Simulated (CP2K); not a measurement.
# InSiH4Cl (SMILES [SiH3][InH][Cl]) at GFN2-xTB

Aim: the energy change on altering one bond length of InSiH4Cl at GFN2-xTB, from 2 runs. 

The calculation is run with CP2K 2026.2.

5 further runs of the same task are left out: 3 that didn't finish, 2 set aside as unsound or not needed.

**1. The molecule**

The species is InSiH4Cl (7 atoms), meant as a singlet with charge 0. SMILES: `[SiH3][InH][Cl]`. The shape comes from GFN2-xTB, which is rough for such elements, and wasn't checked as a minimum.

Bond lengths: Si1–In2 2.600 Å, In2–Cl3 2.324 Å, Si1–H4 1.472 Å, Si1–H5 1.470 Å, Si1–H6 1.472 Å, In2–H7 1.786 Å. Angles: Si1–In2–Cl3 119.3°, Si1–In2–H7 132.5°, Cl3–In2–H7 108.2°, In2–Si1–H4 106.9°, In2–Si1–H5 112.1°, In2–Si1–H6 109.9°, H4–Si1–H5 109.5°, H4–Si1–H6 109.4°, H5–Si1–H6 109.0°.

**2. Energy and gradient at GFN2-xTB**

File molecule.pdb:

```
HETATM    1 Si   MOL A   1      -0.996   0.610  -0.423  1.00  0.00          SI
HETATM    2 In   MOL A   1       1.220  -0.512   0.344  1.00  0.00          IN
HETATM    3 Cl   MOL A   1       1.130  -2.357   1.754  1.00  0.00          CL
HETATM    4 H    MOL A   1      -2.006  -0.457  -0.513  1.00  0.00           H
HETATM    5 H    MOL A   1      -0.859   1.266  -1.731  1.00  0.00           H
HETATM    6 H    MOL A   1      -1.424   1.607   0.572  1.00  0.00           H
HETATM    7 H    MOL A   1       2.936  -0.158  -0.003  1.00  0.00           H
END
```

File job.inp:

```
&GLOBAL
 PROJECT_NAME job
 RUN_TYPE ENERGY_FORCE
 PRINT_LEVEL MEDIUM
&END GLOBAL

&FORCE_EVAL
 METHOD QS
 &DFT
  &QS
   METHOD XTB
   EPS_DEFAULT 1.0E-10
   &XTB
    GFN_TYPE TBLITE
    &TBLITE
     METHOD GFN2
    &END TBLITE
    CHECK_ATOMIC_CHARGES F
   &END XTB
  &END QS
  &POISSON
   PERIODIC NONE
   POISSON_SOLVER ANALYTIC
  &END POISSON
  &SCF
   SCF_GUESS ATOMIC
   EPS_SCF 1.0E-06
   MAX_SCF 150
   ADDED_MOS 8
   &DIAGONALIZATION
    ALGORITHM STANDARD
   &END DIAGONALIZATION
   &MIXING
    METHOD DIRECT_P_MIXING
    ALPHA 0.4
   &END MIXING
   &SMEAR ON
    METHOD FERMI_DIRAC
    ELECTRONIC_TEMPERATURE [K] 300
   &END SMEAR
  &END SCF
  &PRINT
   &MOMENTS
    PERIODIC F
    REFERENCE COM
    MAX_MOMENT 1
   &END MOMENTS
   &MO ON
    ENERGIES T
    OCCUPATION_NUMBERS T
    NDIGITS 6
    &EACH
     QS_SCF 0
    &END EACH
    ADD_LAST NUMERIC
   &END MO
   &HIRSHFELD OFF
   &END HIRSHFELD
  &END PRINT
 &END DFT
 &SUBSYS
  &CELL
   ABC 16.9 16 15.5
   PERIODIC NONE
  &END CELL
  &TOPOLOGY
   COORD_FILE_NAME molecule.pdb
   COORD_FILE_FORMAT PDB
   CONN_FILE_FORMAT OFF
   &CENTER_COORDINATES
   &END CENTER_COORDINATES
  &END TOPOLOGY
 &END SUBSYS
 &PRINT
  &FORCES ON
  &END FORCES
 &END PRINT
&END FORCE_EVAL
```

Command:

```
$ OMP_NUM_THREADS=1 cp2k.psmp -i job.inp > job.out 2>&1
```

The log of the run:

```text
CP2K| version string:                                       CP2K version 2026.2
[...]
 GLOBAL| Method name                                                        CP2K
[...]
 GLOBAL| Run type                                                   ENERGY_FORCE
[...]
                             - Atoms:                                          7
[...]
                             - Spherical basis functions:                     31
[...]
 Number of electrons:                                                         18
[...]
  *** SCF run converged in    28 steps ***
[...]
  Fermi energy:                                                -0.29278301561730
[...]
 TB_DIPOLE| Moment [Debye]         -3.49420704       3.49634563      -2.54402861
 TB_DIPOLE| Derivative [a.u.]       0.00000000       0.00000000       0.00000000
[...]
 ENERGY| Total FORCE_EVAL ( QS ) energy [hartree]             -9.581620634377751
 FORCES| Atomic forces [hartree/bohr]
 FORCES|   Atom     x               y               z               |f|
 FORCES|      1  6.85670746E-05  1.10095710E-04 -2.59383105E-04   2.90003628E-04
 FORCES|      2  1.47578563E-04  1.28448123E-04 -6.81713077E-05   2.07185134E-04
 FORCES|      3 -3.70675356E-06 -1.64766362E-04  8.86503949E-05   1.87137881E-04
 FORCES|      4 -1.14655369E-04 -4.13970663E-05  3.08399980E-05   1.25740511E-04
 FORCES|      5 -5.27741277E-05 -7.12704640E-05  1.27846067E-04   1.55593073E-04
 FORCES|      6  3.07172986E-05  2.23388009E-05  3.57696656E-05   5.21732061E-05
 FORCES|      7 -7.57266863E-05  1.65512587E-05  4.44482872E-05   8.93539334E-05
 FORCES| Sum     7.86046575E-19 -8.74138002E-19  6.17317612E-17
 FORCES| Total atomic force                                       6.17429537E-17
[...]
```

Wall time 0.49 s (1 thread of Arm Neoverse N1, shared host); peak memory 0.14 GiB.

**3. The distorted shape, same level**

File molecule.pdb:

```
HETATM    1 Si   MOL A   1      -1.097   0.504  -0.432  1.00  0.00          SI
HETATM    2 In   MOL A   1       1.119  -0.618   0.335  1.00  0.00          IN
HETATM    3 Cl   MOL A   1       1.029  -2.464   1.745  1.00  0.00          CL
HETATM    4 H    MOL A   1      -2.006  -0.457  -0.513  1.00  0.00           H
HETATM    5 H    MOL A   1      -0.960   1.159  -1.740  1.00  0.00           H
HETATM    6 H    MOL A   1      -1.525   1.501   0.563  1.00  0.00           H
HETATM    7 H    MOL A   1       2.835  -0.265  -0.012  1.00  0.00           H
END
```

File qs.inp:

```
&GLOBAL
 PROJECT qs
 RUN_TYPE ENERGY_FORCE
 PRINT_LEVEL MEDIUM
&END GLOBAL
&FORCE_EVAL
 METHOD Quickstep
 &DFT
  &QS
   METHOD XTB
   EPS_DEFAULT 1.0E-10
   &XTB
    GFN_TYPE TBLITE
    &TBLITE
     METHOD GFN2
    &END TBLITE
    CHECK_ATOMIC_CHARGES F
   &END XTB
  &END QS
  &POISSON
   PERIODIC NONE
   POISSON_SOLVER ANALYTIC
  &END POISSON
  ! self-consistent field
  &SCF
   SCF_GUESS ATOMIC
   EPS_SCF 1.0E-06
   MAX_SCF 150
   ADDED_MOS 8
   &DIAGONALIZATION
    ALGORITHM STANDARD
   &END DIAGONALIZATION
   &MIXING
    METHOD DIRECT_P_MIXING
    ALPHA 0.4
   &END MIXING
   &SMEAR ON
    METHOD FERMI_DIRAC
    ELECTRONIC_TEMPERATURE [K] 300
   &END SMEAR
  &END SCF
  ! extra output
  &PRINT
   &MOMENTS
    PERIODIC F
    REFERENCE COM
    MAX_MOMENT 1
   &END MOMENTS
   &MO ON
    ENERGIES T
    OCCUPATION_NUMBERS T
    NDIGITS 6
    &EACH
     QS_SCF 0
    &END EACH
    ADD_LAST NUMERIC
   &END MO
   &HIRSHFELD OFF
   &END HIRSHFELD
  &END PRINT
 &END DFT
 &SUBSYS
  ! box in angstrom
  &CELL
   ABC 16.8 16 15.5
   PERIODIC NONE
  &END CELL
  &TOPOLOGY
   COORD_FILE_NAME molecule.pdb
   COORD_FILE_FORMAT PDB
   CONN_FILE_FORMAT OFF
   &CENTER_COORDINATES
   &END CENTER_COORDINATES
  &END TOPOLOGY
 &END SUBSYS
 &PRINT
  &FORCES ON
  &END FORCES
 &END PRINT
&END FORCE_EVAL
```

Command:

```
$ OMP_NUM_THREADS=1 cp2k.psmp -i qs.inp -o qs.out
```

The log of the run:

```text
CP2K| version string:                                       CP2K version 2026.2
[...]
 GLOBAL| Method name                                                        CP2K
[...]
 GLOBAL| Run type                                                   ENERGY_FORCE
[...]
                             - Atoms:                                          7
[...]
                             - Spherical basis functions:                     31
[...]
 Number of electrons:                                                         18
[...]
  *** SCF run converged in    28 steps ***
[...]
  Fermi energy:                                                -0.29382242597128
[...]
 TB_DIPOLE| Moment [Debye]         -3.57378041       3.32250516      -2.51633190
 TB_DIPOLE| Derivative [a.u.]       0.00000000       0.00000000       0.00000000
[...]
 ENERGY| Total FORCE_EVAL ( QS ) energy [hartree]             -9.571512361712259
 FORCES| Atomic forces [hartree/bohr]
 FORCES|   Atom     x               y               z               |f|
 FORCES|      1  5.85085952E-02  6.24230342E-02  5.00714957E-03   8.57027564E-02
 FORCES|      2  1.26538635E-03  5.23462134E-04  1.56745206E-04   1.37832662E-03
 FORCES|      3 -2.58615782E-04 -1.59078427E-04 -3.53832461E-06   3.03645498E-04
 FORCES|      4 -6.06406967E-02 -6.44662199E-02 -5.25995891E-03   8.86614616E-02
 FORCES|      5  7.40622675E-04  8.16964004E-04 -2.30391135E-04   1.12651330E-03
 FORCES|      6  6.92789516E-04  8.91285435E-04  3.38637651E-04   1.17856799E-03
 FORCES|      7 -3.08081191E-04 -2.94474717E-05 -8.64405178E-06   3.09606029E-04
 FORCES| Sum     5.66495635E-17 -1.93123512E-18  4.90262670E-17
 FORCES| Total atomic force                                       7.49431623E-17
[...]
```

Run time: 0.51 s. Hardware: 1 thread of Arm Neoverse N1, shared host; peak memory 0.14 GiB.

**4. What came out**

Level: GFN2-xTB.

| quantity | value |
| --- | --- |
| first shape: total energy | -9.58162 Eh |
| first shape: dipole moment (from atomic charges alone) | 5.56 D |
| first shape: HOMO energy | -10.41 eV |
| first shape: LUMO energy | -7.07 eV |
| first shape: HOMO–LUMO gap | 3.34 eV |
| first shape: largest force on an atom | 0.015 eV/Å |
| distorted shape: total energy | -9.57151 Eh |
| distorted shape: dipole moment (from atomic charges alone) | 5.49 D |
| distorted shape: HOMO energy | -10.42 eV |
| distorted shape: LUMO energy | -7.10 eV |
| distorted shape: HOMO–LUMO gap | 3.32 eV |
| distorted shape: largest force on an atom | 4.559 eV/Å |
| energy change with the Si1–H4 bond shortened from 1.472 to 1.325 Å | 0.275 eV |

**Reading.** With the Si1–H4 bond shortened from 1.472 to 1.325 Å the energy rises by 0.28 eV (26.5 kJ/mol). The dipole (first shape) comes from point charges on the atoms alone, without atomic dipoles, so it is partial. The dipole (distorted shape) comes from point charges on the atoms alone, without atomic dipoles, so it is partial.
